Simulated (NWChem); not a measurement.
# C3H8BGa (SMILES [CH3][GaH][B]1CC1): levels of theory compared

We compute a comparison of 4 runs (HF/STO-3G, HF/3-21G, B3LYP/6-31G*) of C3H8BGa. 

Program for the calculation: NWChem 7.3.0.

### 1 Starting point

C3H8BGa has 13 atoms, charge 0, and is taken as a singlet. As SMILES, `[CH3][GaH][B]1CC1`. Geometry: relaxed at PBE0-D4/def2-TZVP.

Bond lengths: C1–Ga2 1.974 Å, Ga2–B3 2.034 Å, B3–C4 1.546 Å, B3–C5 1.547 Å, C4–C5 1.510 Å, C1–H6 1.093 Å, C1–H7 1.090 Å, C1–H8 1.094 Å, Ga2–H9 1.579 Å, C4–H10 1.086 Å, C4–H11 1.086 Å, C5–H12 1.086 Å, C5–H13 1.086 Å. Some angles: C1–Ga2–B3 123.7°, Ga2–B3–C4 150.9°, Ga2–B3–C5 150.7°, C4–B3–C5 58.4°, B3–C4–C5 60.8°, B3–C5–C4 60.8°, C1–Ga2–H9 116.5°, B3–Ga2–H9 119.8°, Ga2–C1–H6 109.6°, Ga2–C1–H7 113.3°.

### 2 Energy and gradient at HF/STO-3G (run 1)

Input file run.py:

```python
from ase import Atoms
from ase.calculators.nwchem import NWChem

molecule = Atoms(['C', 'Ga', 'B', 'C', 'C', 'H', 'H', 'H', 'H', 'H', 'H', 'H', 'H'], positions=[
    [-2.636300, 0.383300, 0.555500],
    [-0.785300, 0.141900, 1.197300],
    [0.812600, -0.116000, -0.034800],
    [1.770400, -1.031400, -0.832400],
    [1.978900, 0.463200, -0.869400],
    [-3.038000, 1.324900, 0.939700],
    [-2.719500, 0.384500, -0.531300],
    [-3.266900, -0.416800, 0.953700],
    [-0.574800, 0.155000, 2.762500],
    [2.483200, -1.641200, -0.284600],
    [1.393900, -1.523900, -1.724600],
    [1.748000, 0.996500, -1.787200],
    [2.833800, 0.880100, -0.344400],
])

calc = NWChem(
    label='test',
    theory='scf',
    memory='2200 mb',
    basis='STO-3G',
    basispar='spherical bse',
    scf={'nopen': '0', 'rhf': None, 'thresh': '1e-08', 'maxiter': '80'},
)
molecule.calc = calc

forces = molecule.get_forces()
e = molecule.get_potential_energy()
print(f"E = {e:.6f} eV")
print("forces (eV/A):")
for s, f in zip(molecule.symbols, forces):
    print(f"{s:2s} {f[0]:10.5f} {f[1]:10.5f} {f[2]:10.5f}")
print("dipole (e A):", molecule.get_dipole_moment().round(4))
```

On the command line:

```sh
$ export ASE_NWCHEM_COMMAND="nwchem PREFIX.nwi > PREFIX.nwo"
$ python run.py
```

Standard output:

```text
E = -55567.555304 eV
forces (eV/A):
C     1.96124   -0.26092    1.07863
Ga    0.69122   -0.08927    0.37795
B    -1.83957    0.30689    1.43673
C    -0.32154   -0.23716    0.21952
C    -0.24153    0.32175    0.21669
H     0.06052   -0.38633   -0.26976
H    -0.06993    0.01640    0.43925
H     0.16481    0.36067   -0.27511
H    -0.62046    0.00329   -3.06023
H    -0.05579    0.18224   -0.22255
H     0.21551    0.15519    0.13591
H     0.16018   -0.19941    0.14378
H    -0.10470   -0.17340   -0.22081
dipole (e A): [-0.0766  0.0112  0.0441]
```

The calculator wrote test.nwi:

```
title "test"

permanent_dir test

scratch_dir test

start test

geometry units angstrom nocenter noautosym noautoz
  C  -2.6362999999999999e+00 3.8329999999999997e-01 5.5549999999999999e-01
  Ga -7.8530000000000000e-01 1.4190000000000000e-01 1.1973000000000000e+00
  B  8.1259999999999999e-01 -1.1600000000000001e-01 -3.4799999999999998e-02
  C  1.7704000000000000e+00 -1.0314000000000001e+00 -8.3240000000000003e-01
  C  1.9789000000000001e+00 4.6320000000000000e-01 -8.6939999999999995e-01
  H  -3.0379999999999998e+00 1.3249000000000000e+00 9.3969999999999998e-01
  H  -2.7195000000000000e+00 3.8450000000000001e-01 -5.3129999999999999e-01
  H  -3.2669000000000001e+00 -4.1680000000000000e-01 9.5369999999999999e-01
  H  -5.7479999999999998e-01 1.5500000000000000e-01 2.7625000000000002e+00
  H  2.4832000000000001e+00 -1.6412000000000000e+00 -2.8460000000000002e-01
  H  1.3938999999999999e+00 -1.5239000000000000e+00 -1.7245999999999999e+00
  H  1.7480000000000000e+00 9.9650000000000005e-01 -1.7871999999999999e+00
  H  2.8338000000000001e+00 8.8009999999999999e-01 -3.4439999999999998e-01
end

memory 2200 mb

basis spherical bse noprint
   * library STO-3G
end

scf
  nopen 0
  rhf
  thresh 1e-08
  maxiter 80
end

task scf gradient
```

test.nwo:

```text
Northwest Computational Chemistry Package (NWChem) 7.3.0
             --------------------------------------------------------

           Job information
           ---------------

    nwchem branch   = 7.3.0
    use scalapack   = T
    input           = test.nwi
    prefix          = test.
    data base       = test/test.db
    status          = startup
    nproc           =        1

           Memory information
           ------------------

[... 5 lines left out ...]
    hardfail = no
[... 138 lines left out ...]
 Total energy =   -2041.215034
[... 8 lines left out ...]
         Quadratically convergent ROHF
[... 15 lines left out ...]
       Final RHF  results
[... 4 lines left out ...]
      Two-electron energy =   1100.111786806472
[... 50 lines left out ...]
                       ROHF Final Molecular Orbital Analysis
[... 272 lines left out ...]
                 ----------------------------------------
                 |  Time  |  1-e(secs)   |  2-e(secs)   |
                 ----------------------------------------
                 |  CPU   |       0.00   |       1.22   |
                 ----------------------------------------
                 |  WALL  |       0.00   |       1.22   |
                 ----------------------------------------

 Task  times  cpu:       11.5s     wall:       11.5s
 Total times  cpu:       11.5s     wall:       11.5s
```

It took 13 s on 1 thread of Intel Xeon Platinum 8488C (Sapphire Rapids), shared host; peak memory 0.1 GiB.

### 3 Energy and forces at HF/3-21G (run 2)

Input file c3h8bga.nw:

```
start c3h8bga
memory 2200 mb

geometry units angstroms noautosym nocenter noautoz
 C     -2.636300     0.383300     0.555500
 Ga    -0.785300     0.141900     1.197300
 B      0.812600    -0.116000    -0.034800
 C      1.770400    -1.031400    -0.832400
 C      1.978900     0.463200    -0.869400
 H     -3.038000     1.324900     0.939700
 H     -2.719500     0.384500    -0.531300
 H     -3.266900    -0.416800     0.953700
 H     -0.574800     0.155000     2.762500
 H      2.483200    -1.641200    -0.284600
 H      1.393900    -1.523900    -1.724600
 H      1.748000     0.996500    -1.787200
 H      2.833800     0.880100    -0.344400
end

basis spherical bse
 * library 3-21G
end

scf
 singlet
 rhf
 thresh 1e-08
 maxiter 80
 print low
end

task scf gradient
```

On the command line:

```sh
$ nwchem c3h8bga.nw > c3h8bga.out
```

Standard output:

```text
[...]
  functions       =    74
[...]
  wavefunction    = RHF
[...]
         Total SCF energy =  -2055.931771432661
      One-electron energy =  -3431.740805190114
      Two-electron energy =   1091.072413048953
 Nuclear repulsion energy =    284.736620708500
        Time for solution =      5.7s
[...]
                         RHF ENERGY GRADIENTS
    atom               coordinates                        gradient
                 x          y          z           x          y          z
   1 C      -4.981885   0.724332   1.049743    0.002134  -0.000104   0.000466
   2 Ga     -1.484002   0.268152   2.262569    0.009755  -0.001589  -0.006526
   3 B       1.535591  -0.219208  -0.065762    0.002345  -0.000373  -0.000431
   4 C       3.345571  -1.949063  -1.573008   -0.004362   0.019646   0.004775
   5 C       3.739579   0.875321  -1.642928   -0.009567  -0.017411   0.005558
   6 H      -5.740988   2.503698   1.775776    0.000033   0.003721   0.002684
   7 H      -5.139110   0.726600  -1.004011    0.001031  -0.000216  -0.004710
   8 H      -6.173546  -0.787638   1.802232   -0.000903  -0.003636   0.002757
   9 H      -1.086214   0.292908   5.220368   -0.000965   0.000027  -0.004162
  10 H       4.692568  -3.101418  -0.537816    0.002934  -0.003820   0.004268
  11 H       2.634089  -2.879753  -3.259021   -0.003675  -0.003120  -0.004347
[...]
```

Wall time 8.1 s (1 thread of Intel Xeon Platinum 8488C (Sapphire Rapids), shared host); peak memory 0.1 GiB.

Run 3 isn't shown in full; the table further down has it.

### 4 Energy and gradient at B3LYP/6-31G(d) (spherical functions) (run 4)

Input file mymol.nw:

```
start mymol
title "C3H8BGa gradient"
memory 2200 mb
charge 0

geometry units angstroms noautosym nocenter noautoz
  C     -2.636300     0.383300     0.555500
  Ga    -0.785300     0.141900     1.197300
  B      0.812600    -0.116000    -0.034800
  C      1.770400    -1.031400    -0.832400
  C      1.978900     0.463200    -0.869400
  H     -3.038000     1.324900     0.939700
  H     -2.719500     0.384500    -0.531300
  H     -3.266900    -0.416800     0.953700
  H     -0.574800     0.155000     2.762500
  H      2.483200    -1.641200    -0.284600
  H      1.393900    -1.523900    -1.724600
  H      1.748000     0.996500    -1.787200
  H      2.833800     0.880100    -0.344400
end

basis spherical bse
  * library 6-31G*
end

dft
  xc b3lyp
  grid fine
  convergence energy 1e-08
  maxiter 100
  mulliken
  noprint "final vectors analysis"
end

task dft gradient
```

On the command line:

```sh
$ nwchem mymol.nw > mymol.out
```

Standard output:

```text
[...]
          Wavefunction type:  closed shell.
          No. of atoms     :    13
          No. of electrons :    62
[...]
          Charge           :     0
          Spin multiplicity:     1
[...]
          AO basis - number of functions:   104
[...]
              XC Information
              --------------
                         B3LYP Method XC Potential
                     Hartree-Fock (Exact) Exchange  0.200
                        Slater Exchange Functional  0.800 local
                    Becke 1988 Exchange Functional  0.720 non-local
              Lee-Yang-Parr Correlation Functional  0.810
                  VWN I RPA Correlation Functional  0.190 local
[...]
 d= 0,ls=0.0,diis     1  -2068.4813270583 -2.35D+03  9.76D-03  4.14D-01     4.4
[...]
 d= 0,ls=0.0,diis     8  -2068.5439087108 -1.38D-09  2.58D-06  8.81D-08    28.4
         Total DFT energy =    -2068.543908710763
      One electron energy =    -3441.908862684497
           Coulomb energy =     1187.071479565983
    Exchange-Corr. energy =      -98.443146300749
 Nuclear repulsion energy =      284.736620708500
[...]
  wavefunction    = closed shell
[...]
```

Run time: 41 s. Hardware: 1 thread of Intel Xeon Platinum 8488C (Sapphire Rapids), shared host; peak memory 0.13 GiB.

### 5 The series

| run | level | Cartesian functions | iteration cap | energy (Eh) | largest force (eV/Å) | wall time |
| --- | --- | --- | --- | --- | --- | --- |
| 1 | HF/STO-3G | no | 80 | -2042.070009 | 3.122 | 13 s |
| 2 | HF/3-21G | no | 80 | -2055.931771 | 1.064 | 8.1 s |
| 3 | B3LYP/6-31G* (Cartesian functions) | yes | 100 | -2068.551261 | 0.476 | 42 s |
| 4 | B3LYP/6-31G* (spherical functions) | no | 100 | -2068.543909 | 0.466 | 41 s |

### 6 Summary of results

| quantity | value |
| --- | --- |
| run 4: total energy | -2068.54391 Eh |
| run 4: dipole moment | 0.89 D |
| run 4: largest force on an atom | 0.466 eV/Å |

**Reading.** In run 1 the basis is minimal, so the values are rough. All runs together took 1.7 min, the longest 42 s.
